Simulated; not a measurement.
**ZnS: a single-point run**

Aim: a sound single-point run of ZnS. The structure is shown as the input types it. The cell is built on a prototype (CsCl type) and needn't be the phase found in nature.

Computed with an electronic-structure code (density functional or hybrid calculation with the settings of its input, plane waves (as first typed), unless a step's input says otherwise).

## Step 1: Starting point

It takes space group Pm-3m (No. 221, cubic). Conventional cell: a = 3.179 Å, b = 3.179 Å, c = 3.179 Å, α = 90.00°, β = 90.00°, γ = 90.00°. Zn (site symmetry m-3m) is surrounded by 8 S at 2.75 Å. S (site symmetry m-3m) has 8 Zn at 2.75 Å as nearest neighbours.

Structure file:

```
Zn S
1.0
     3.17923    0.00000    0.00000
     0.00000    3.17923    0.00000
     0.00000    0.00000    3.17923
Zn S
1 1
Direct
  0.00000 0.00000 0.00000
  0.50000 0.50000 0.50000
```

## Step 2: The run

input.yaml reads:

```yaml
crystal:
  lattice:
    - [3.179233844, 0.0, 0.0]
    - [0.0, 3.179233844, 0.0]
    - [0.0, 0.0, 3.179233844]
  atoms:
    - { symbol: Zn, position: [0.0, 0.0, 0.0] }
    - { symbol: S, position: [0.5, 0.5, 0.5] }
kpoints:
  mp_grid: { grid: [6, 6, 6] }
hamiltonian:
  xc: pbe
scf:
  occupations: { method: fermi_dirac, width: 0.02 }
  n_extra_bands: 4
  max_iter: 56
output:
  forces: true
  stress: true
  eigenvalues: true
basis:
  ecutwfc: 0
```

Command:

```bash
$ dft run input.yaml --threads 4 --pin off --max-ram 3686MiB --backend cpu --events-out ev --progress --plain --runs-dir out
```

**Question.** How will this run end, and is anything wrong with its input?

Nothing was computed: the input was turned down at the start. It says: «invalid value for `basis.ecutwfc`: must be finite and > 0; got 0 eV»

Look at the input: basis.ecutwfc is 0. A value lies outside the range that the key allows.

Fix: delete basis.ecutwfc (the default then holds).

Time and hardware: the run behind this (2 atoms in its input) lasted 0.04 s of wall time on 4 threads (processor not recorded). The program was a development build.
